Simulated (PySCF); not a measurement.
# SnClF (SMILES [F][Sn][Cl]): FCI/STO-3G

Aim: the vertical singlet–triplet gap of SnClF at FCI/STO-3G, from 2 runs. 

Program for the calculation: PySCF 2.14.0.

19 further runs of the same task are left out: 7 that didn't finish, 12 set aside as unsound or not needed.

### Step 1. The molecule

SnClF has 3 atoms, charge 0, and is taken as a singlet. SMILES: `[F][Sn][Cl]`. The coordinates come from a PBE0-D4/def2-TZVP relaxation.

Bond lengths: F1–Sn2 1.935 Å, Sn2–Cl3 2.360 Å. Angles: F1–Sn2–Cl3 96.9°.

### Step 2. A single-point energy at FCI/STO-3G

Input file run.py:

```python
# [F][Sn][Cl]
from pyscf import gto, scf, mcscf
from pyscf import fci

mol = gto.Mole()
mol.atom = 'F -1.389600 0.223100 -0.744400; Sn 0.164300 0.898100 0.190700; Cl 1.214300 -1.186000 0.540500'
mol.basis = 'sto-3g'
mol.charge = 0
mol.max_memory = 1860
mol.spin = 0
mol.verbose = 4
mol.build()

mf = scf.RHF(mol)
mf.conv_tol = 1e-10
mf.kernel()
if not mf.converged:
    mf = mf.newton().run(mf.mo_coeff, mf.mo_occ)

cas = mcscf.CASCI(mf, mf.mo_coeff.shape[-1] - 24, (mol.nelec[0] - 24, mol.nelec[1] - 24))  # full CI above the frozen core
cas.fcisolver = fci.direct_spin0.FCI(mol)  # even spin states alone
cas.kernel()
print('<S^2> = %.4f' % cas.fcisolver.spin_square(cas.ci, cas.ncas, cas.nelecas)[0])
e_tot = cas.e_tot
print('Final energy', e_tot)
```

Run with:

```console
$ OMP_NUM_THREADS=1 python run.py
```

The log of the run:

```text
PySCF version 2.14.0

[INPUT] num. atoms = 3
[INPUT] num. electrons = 76
[INPUT] charge = 0
[INPUT] spin (= nelec alpha-beta = 2S) = 0
[INPUT] symmetry False subgroup None
[INPUT] Mole.unit = angstrom
[INPUT] Symbol           X                Y                Z      unit          X                Y                Z       unit  Magmom
[INPUT]  1 F     -1.389600000000   0.223100000000  -0.744400000000 AA   -2.625963422696   0.421597898390  -1.406712127126 Bohr   0.0
[INPUT]  2 Sn     0.164300000000   0.898100000000   0.190700000000 AA    0.310482002266   1.697163032472   0.360370771955 Bohr   0.0
[INPUT]  3 Cl     1.214300000000  -1.186000000000   0.540500000000 AA    2.294694433059  -2.241215183734   1.021396970327 Bohr   0.0

nuclear repulsion = 338.758404594777
number of shells = 19
number of NR pGTOs = 123
number of NR cGTOs = 41
basis = sto-3g
ecp = {}

******** <class 'pyscf.scf.hf.RHF'> ********
method = RHF
initial guess = minao
damping factor = 0
level_shift factor = 0
DIIS = <class 'pyscf.scf.diis.CDIIS'>
diis_start_cycle = 1
diis_space = 8
diis_damp = 0
SCF conv_tol = 1e-10
SCF conv_tol_grad = None
SCF max_cycles = 50
direct_scf = True
direct_scf_tol = 1e-13
Set gradient conv threshold to 1e-05
Initial guess from minao.
init E= -6498.39075576392
  HOMO = -0.582491200487323  LUMO = -0.336849155259774  gap/eV = 6.68426
cycle= 1 E= -6515.91301676877  delta_E= -17.5  |g|= 0.335  |ddm|= 2.13
  HOMO = -0.217398895114258  LUMO = 0.125522784548858  gap/eV = 9.33137
cycle= 2 E= -6515.96253015716  delta_E= -0.0495  |g|= 0.141  |ddm|= 0.903
  HOMO = -0.23876129743982  LUMO = 0.134810979911822  gap/eV = 10.16542
cycle= 3 E= -6515.97222536929  delta_E= -0.0097  |g|= 0.0295  |ddm|= 0.286
  HOMO = -0.239125872273381  LUMO = 0.135703776378121  gap/eV = 10.19963
cycle= 4 E= -6515.97304776454  delta_E= -0.000822  |g|= 0.0103  |ddm|= 0.0931
  HOMO = -0.238216599297569  LUMO = 0.135805886140715  gap/eV = 10.17767
cycle= 5 E= -6515.97321927406  delta_E= -0.000172  |g|= 0.00233  |ddm|= 0.0555
  HOMO = -0.238011071117814  LUMO = 0.135977914012628  gap/eV = 10.17676
cycle= 6 E= -6515.97322791247  delta_E= -8.64e-06  |g|= 0.000441  |ddm|= 0.0114
  HOMO = -0.238009279226653  LUMO = 0.135922717977606  gap/eV = 10.17521
cycle= 7 E= -6515.97322819186  delta_E= -2.79e-07  |g|= 7.91e-05  |ddm|= 0.00215
  HOMO = -0.238001717411388  LUMO = 0.135923492172268  gap/eV = 10.17502
cycle= 8 E= -6515.9732282014  delta_E= -9.54e-09  |g|= 1.2e-05  |ddm|= 0.000413
  HOMO = -0.238003181351854  LUMO = 0.135920902838588  gap/eV = 10.17499
cycle= 9 E= -6515.97322820155  delta_E= -1.48e-10  |g|= 2.3e-06  |ddm|= 6.17e-05
  HOMO = -0.238002875886215  LUMO = 0.135921423712226  gap/eV = 10.17500
cycle= 10 E= -6515.9732282016  delta_E= -5.18e-11  |g|= 6.33e-07  |ddm|= 1.04e-05
  HOMO = -0.238002866356257  LUMO = 0.135921386280462  gap/eV = 10.17500
Extra cycle  E= -6515.97322820159  delta_E= 4.55e-12  |g|= 3.22e-07  |ddm|= 1.58e-06
converged SCF energy = -6515.97322820159

******** <class 'pyscf.mcscf.casci.CASCI'> ********
CAS (14e+14e, 17o), ncore = 24, nvir = 0
natorb = False
canonicalization = True
sorting_mo_energy = False
******** <class 'pyscf.fci.direct_spin0.FCISolver'> ********
max. cycles = 100
conv_tol = 1e-10
davidson only = False
linear dependence = 1e-14
level shift = 0.001
max iter space = 12
nroots = 1
pspace_size = 400
spin = None
Density matrix diagonal elements [1.99766317 1.99910789 1.99992034 1.99978315 1.99993104 1.99993804
 1.99974301 1.9759077  1.98785062 1.95097371 1.97752173 1.99295444
 1.99139022 1.93135468 0.09391656 0.04033013 0.06171357]
CASCI converged
CASCI E = -6516.04677695640  E(CI) = -163.602936278808  S^2 = 0.0000000
<S^2> = 0.0000
Final energy -6516.046776956405
```

It took 24 s on 1 thread of Arm Neoverse V1, shared host; peak memory 0.22 GiB.

### Step 3. The triplet

Input file job.py:

```python
from pyscf import gto, mcscf

molecule = gto.M(
    atom='''
F     -1.389600     0.223100    -0.744400
Sn     0.164300     0.898100     0.190700
Cl     1.214300    -1.186000     0.540500
''',
    basis='sto-3g',
    verbose=3,
    max_memory=1860,
    charge=0,
    spin=2,
)

mf = molecule.ROHF()
mf.conv_tol = 1e-10
mf.kernel()
if not mf.converged:
    mf = mf.newton().run(mf.mo_coeff, mf.mo_occ)

cas = mcscf.CASCI(mf, mf.mo_coeff.shape[-1] - 24, (molecule.nelec[0] - 24, molecule.nelec[1] - 24))  # full CI above the frozen core
cas.fix_spin_(ss=2.0)
cas.kernel()
energy = cas.e_tot
print('E(%s) = %.9f' % ('FCI', energy))
```

Run with:

```console
$ OMP_NUM_THREADS=1 python job.py
```

The log of the run:

```text
converged SCF energy = -6515.915100771
CASCI E = -6515.96937361616  E(CI) = -163.555539882232  S^2 = 2.0000000
E(FCI) = -6515.969373616
```

Wall time 31 s (1 thread of Arm Neoverse V1, shared host); peak memory 0.19 GiB.

### Step 4. Summary of results

At FCI/STO-3G, 24 core orbitals frozen:

```
                                             quantity           value
                                singlet: total energy  -6516.04678 Eh
        singlet: dipole moment (Hartree–Fock density)          3.31 D
         singlet: HOMO energy (Hartree–Fock orbitals)        -6.48 eV
         singlet: LUMO energy (Hartree–Fock orbitals)         3.70 eV
       singlet: HOMO–LUMO gap (Hartree–Fock orbitals)        10.17 eV
singlet: correlation energy (24 core orbitals frozen)       -73.5 mEh
                                triplet: total energy  -6515.96937 Eh
        triplet: dipole moment (Hartree–Fock density)          5.15 D
triplet: correlation energy (24 core orbitals frozen)       -54.3 mEh
     vertical energy of the triplet above the singlet        2.106 eV
```

At this shape the triplet lies 2.11 eV (203 kJ/mol) above the singlet. In a minimal basis such a difference can be off by several eV, whatever the method. Relativity is left out (singlet) although the molecule holds a heavy atom. Relativity is left out (triplet) although the molecule holds a heavy atom.
